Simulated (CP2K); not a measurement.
**GFN2-xTB run of Si2H4Cl2O2 (SMILES O[SiH2]O[SiH](Cl)Cl)**

What is the energy change on altering one bond length of Si2H4Cl2O2 at GFN2-xTB? 

The calculation is run with CP2K 2026.2.

### Step 1. The molecule

Si2H4Cl2O2: 10 atoms, total charge 0, spin state singlet. SMILES: `O[SiH2]O[SiH](Cl)Cl`. The shape comes from a force field and isn't a relaxed structure. This is one conformer, not always the lowest.

Bond lengths: O1–Si2 1.688 Å, Si2–O3 1.619 Å, O3–Si4 1.706 Å, Si4–Cl5 1.973 Å, Si4–Cl6 2.008 Å, O1–H7 0.926 Å, Si2–H8 1.477 Å, Si2–H9 1.492 Å, Si4–H10 1.519 Å. Some angles: O1–Si2–O3 108.2°, Si2–O3–Si4 140.7°, O3–Si4–Cl5 108.9°, O3–Si4–Cl6 107.6°, Cl5–Si4–Cl6 109.4°, O1–Si2–H8 109.5°, O1–Si2–H9 110.9°, O3–Si2–H8 107.7°, O3–Si2–H9 107.8°, Si2–O1–H7 115.8°.

### Step 2. Energy and gradient at GFN2-xTB

run.inp reads:

```
&GLOBAL
  PROJECT_NAME run
  RUN_TYPE ENERGY_FORCE
  PRINT_LEVEL MEDIUM
&END GLOBAL
&FORCE_EVAL
  METHOD Quickstep
  &DFT
    CHARGE 0
    MULTIPLICITY 1
    &QS
      METHOD XTB
      EPS_DEFAULT 1.0E-10
      &XTB
        GFN_TYPE TBLITE
        &TBLITE
          METHOD GFN2
        &END TBLITE
        CHECK_ATOMIC_CHARGES F
      &END XTB
    &END QS
    ! no periodic images
    &POISSON
      PERIODIC NONE
      POISSON_SOLVER ANALYTIC
    &END POISSON
    ! self-consistent field
    &SCF
      SCF_GUESS ATOMIC
      EPS_SCF 1.0E-07
      MAX_SCF 150
      ADDED_MOS 8
      &DIAGONALIZATION
        ALGORITHM STANDARD
      &END DIAGONALIZATION
      &MIXING
        METHOD DIRECT_P_MIXING
        ALPHA 0.4
      &END MIXING
      &SMEAR ON
        METHOD FERMI_DIRAC
        ELECTRONIC_TEMPERATURE [K] 300
      &END SMEAR
    &END SCF
    ! extra output
    &PRINT
      &MOMENTS
        PERIODIC F
        REFERENCE COM
        MAX_MOMENT 1
      &END MOMENTS
      &MO ON
        ENERGIES T
        OCCUPATION_NUMBERS T
        NDIGITS 6
        &EACH
          QS_SCF 0
        &END EACH
        ADD_LAST NUMERIC
      &END MO
      &HIRSHFELD OFF
      &END HIRSHFELD
    &END PRINT
  &END DFT
  &SUBSYS
    ! vacuum box
    &CELL
      ABC [angstrom] 16.9 17.1 15.1
      PERIODIC NONE
    &END CELL
    &COORD
      UNIT bohr
      O     -2.4428490    -3.9990384     1.7852243
      Si    -2.1437053    -1.4456405    -0.1016673
      O      0.5259108    -0.0927856     0.5334697
      Si     2.2480182     2.5165483    -0.2519005
      Cl     5.0565292     2.8818323     2.1741299
      Cl     3.6552972     1.9571893    -3.7305083
      H     -0.9607368    -4.8535726     2.1506973
      H     -2.0675494    -2.2614353    -2.7692047
      H     -4.1972707     0.4214089     0.3989212
      H      0.4835809     4.7787394    -0.1836814
    &END COORD
    &TOPOLOGY
      &CENTER_COORDINATES
      &END CENTER_COORDINATES
    &END TOPOLOGY
  &END SUBSYS
  ! extra output
  &PRINT
    &FORCES ON
    &END FORCES
  &END PRINT
&END FORCE_EVAL
```

Started as:

```console
OMP_NUM_THREADS=1 cp2k.psmp -i run.inp > run.out 2>&1
```

The log of the run:

```text
CP2K| version string:                                       CP2K version 2026.2
[...]
 GLOBAL| Method name                                                        CP2K
[...]
 GLOBAL| Run type                                                   ENERGY_FORCE
[...]
                             - Atoms:                                         10
[...]
                             - Spherical basis functions:                     48
[...]
 Number of electrons:                                                         38
[...]
  *** SCF run converged in    26 steps ***
[...]
  Fermi energy:                                                -0.23418026121003
[...]
 TB_DIPOLE| Moment [Debye]         -0.68410668       0.62082914      -0.21072060
 TB_DIPOLE| Derivative [a.u.]       0.00000000       0.00000000       0.00000000
[...]
 ENERGY| Total FORCE_EVAL ( QS ) energy [hartree]            -22.975832479319973
 FORCES| Atomic forces [hartree/bohr]
 FORCES|   Atom     x               y               z               |f|
 FORCES|      1 -2.00697795E-02  4.52758350E-02 -2.69563073E-02   5.63856346E-02
 FORCES|      2 -1.96674382E-02 -2.21898050E-02  9.73114500E-03   3.12072228E-02
 FORCES|      3  2.85941935E-02  3.67060170E-02 -7.23506561E-03   4.70882762E-02
 FORCES|      4 -3.39430449E-02 -1.57601989E-02  2.09834688E-03   3.74822255E-02
 FORCES|      5  1.48784248E-03 -1.65453765E-03  4.73627883E-03   5.23292531E-03
 FORCES|      6 -2.98321278E-03  2.73584737E-04  3.09378041E-03   4.30649328E-03
 FORCES|      7  2.43748019E-02 -1.55872959E-02  8.01537239E-03   3.00223410E-02
 FORCES|      8  4.97379385E-04  1.27943683E-03  6.29292520E-03   6.44090463E-03
 FORCES|      9  9.00357241E-03 -1.11200282E-02  8.36168558E-04   1.43324290E-02
 FORCES|     10  1.27056857E-02 -1.72230079E-02 -6.12644373E-04   2.14112536E-02
 FORCES| Sum    -1.37043155E-16 -4.85722573E-17  1.06793914E-16
 FORCES| Total atomic force                                       1.80402413E-16
[...]
```

Run time: 0.53 s. Hardware: 1 thread of Arm Neoverse N1, shared host; peak memory 0.14 GiB.

### Step 3. The distorted shape at the same level

job.inp reads:

```
&GLOBAL
  PROJECT_NAME job
  RUN_TYPE ENERGY_FORCE
  PRINT_LEVEL MEDIUM
&END GLOBAL

&FORCE_EVAL
  METHOD QUICKSTEP
  &DFT
    &QS
      METHOD XTB
      EPS_DEFAULT 1.0E-10
      &XTB
        GFN_TYPE TBLITE
        &TBLITE
          METHOD GFN2
        &END TBLITE
        CHECK_ATOMIC_CHARGES F
      &END XTB
    &END QS
    &POISSON
      PERIODIC NONE
      POISSON_SOLVER ANALYTIC
    &END POISSON
    &SCF
      SCF_GUESS ATOMIC
      EPS_SCF 1.0E-07
      MAX_SCF 150
      ADDED_MOS 8
      &DIAGONALIZATION
        ALGORITHM STANDARD
      &END DIAGONALIZATION
      &MIXING
        METHOD DIRECT_P_MIXING
        ALPHA 0.4
      &END MIXING
      &SMEAR ON
        METHOD FERMI_DIRAC
        ELECTRONIC_TEMPERATURE [K] 300
      &END SMEAR
    &END SCF
    &PRINT
      &MOMENTS
        PERIODIC F
        REFERENCE COM
        MAX_MOMENT 1
      &END MOMENTS
      &MO ON
        ENERGIES T
        OCCUPATION_NUMBERS T
        NDIGITS 6
        &EACH
          QS_SCF 0
        &END EACH
        ADD_LAST NUMERIC
      &END MO
      &HIRSHFELD OFF
      &END HIRSHFELD
    &END PRINT
  &END DFT
  &SUBSYS
    &CELL
      ABC 17.4 17.3 15.1
      PERIODIC NONE
    &END CELL
    &COORD
      UNIT bohr
      O     -3.3772713    -4.4725660     1.5629131
      Si    -3.0781276    -1.9191681    -0.3239784
      O      0.5259108    -0.0927856     0.5334697
      Si     2.2480182     2.5165483    -0.2519005
      Cl     5.0565292     2.8818323     2.1741299
      Cl     3.6552972     1.9571893    -3.7305083
      H     -1.8951591    -5.3271002     1.9283861
      H     -3.0019717    -2.7349628    -2.9915158
      H     -5.1316930    -0.0521186     0.1766100
      H      0.4835809     4.7787394    -0.1836814
    &END COORD
    &TOPOLOGY
      &CENTER_COORDINATES
      &END CENTER_COORDINATES
    &END TOPOLOGY
  &END SUBSYS
  &PRINT
    &FORCES ON
    &END FORCES
  &END PRINT
&END FORCE_EVAL
```

Started as:

```console
OMP_NUM_THREADS=1 cp2k.psmp -i job.inp -o job.out
```

The log of the run:

```text
CP2K| version string:                                       CP2K version 2026.2
[...]
 GLOBAL| Method name                                                        CP2K
[...]
 GLOBAL| Run type                                                   ENERGY_FORCE
[...]
                             - Atoms:                                         10
[...]
                             - Spherical basis functions:                     48
[...]
 Number of electrons:                                                         38
[...]
  *** SCF run converged in    28 steps ***
[...]
  Fermi energy:                                                -0.29782691516867
[...]
 TB_DIPOLE| Moment [Debye]         -5.04706533      -2.38990695      -0.26991237
 TB_DIPOLE| Derivative [a.u.]       0.00000000       0.00000000       0.00000000
[...]
 ENERGY| Total FORCE_EVAL ( QS ) energy [hartree]            -22.918855790559306
 FORCES| Atomic forces [hartree/bohr]
 FORCES|   Atom     x               y               z               |f|
 FORCES|      1 -1.52046401E-02  5.50030507E-02 -3.16353232E-02   6.52480677E-02
 FORCES|      2  2.51376840E-02  9.85159007E-05  2.17016813E-02   3.32095744E-02
 FORCES|      3 -1.99678805E-02  1.92398539E-02 -2.40217232E-02   3.66869379E-02
 FORCES|      4 -5.88062061E-02 -3.85271735E-02  1.02383103E-02   7.10446055E-02
 FORCES|      5  6.09235944E-03  1.55057760E-04  7.10837420E-03   9.36321901E-03
 FORCES|      6  4.15372283E-04  9.51264022E-04 -3.35959295E-03   3.51629097E-03
 FORCES|      7  2.56481531E-02 -1.70027950E-02  9.14551506E-03   3.21023869E-02
 FORCES|      8  7.09259608E-03  3.53729255E-03  9.22407312E-03   1.21614507E-02
 FORCES|      9  1.53494962E-02 -9.12903277E-03  3.12556743E-03   1.81305115E-02
 FORCES|     10  1.42430654E-02 -1.43260335E-02 -1.52688206E-03   2.02591095E-02
 FORCES| Sum     1.04083409E-17  2.25514052E-16 -1.39211559E-16
 FORCES| Total atomic force                                       2.65225902E-16
[...]
```

Wall time 0.53 s (1 thread of Arm Neoverse N1, shared host); peak memory 0.14 GiB.

### Step 4. Summary of results

Level: GFN2-xTB.

| quantity | value |
| --- | --- |
| first shape: total energy | -22.97583 Eh |
| first shape: dipole moment (from atomic charges alone) | 0.95 D |
| first shape: HOMO energy | -11.51 eV |
| first shape: LUMO energy | -5.49 eV |
| first shape: HOMO–LUMO gap | 6.01 eV |
| first shape: largest force on an atom | 2.899 eV/Å |
| distorted shape: total energy | -22.91886 Eh |
| distorted shape: dipole moment (from atomic charges alone) | 5.59 D |
| distorted shape: HOMO energy | -11.33 eV |
| distorted shape: LUMO energy | -7.23 eV |
| distorted shape: HOMO–LUMO gap | 4.10 eV |
| distorted shape: largest force on an atom | 3.653 eV/Å |
| energy change with the Si2–O3 bond stretched from 1.619 to 2.186 Å | 1.550 eV |

**Reading.** With the Si2–O3 bond stretched from 1.619 to 2.186 Å the energy rises by 1.55 eV (150 kJ/mol). The first shape isn't relaxed at this level, so the change isn't measured from a minimum. The largest force (first shape) is 2.90 eV/Å: the shape isn't a stationary point for this species at this level. The dipole (first shape) comes from point charges on the atoms alone, without atomic dipoles, so it is partial. The dipole (distorted shape) comes from point charges on the atoms alone, without atomic dipoles, so it is partial.
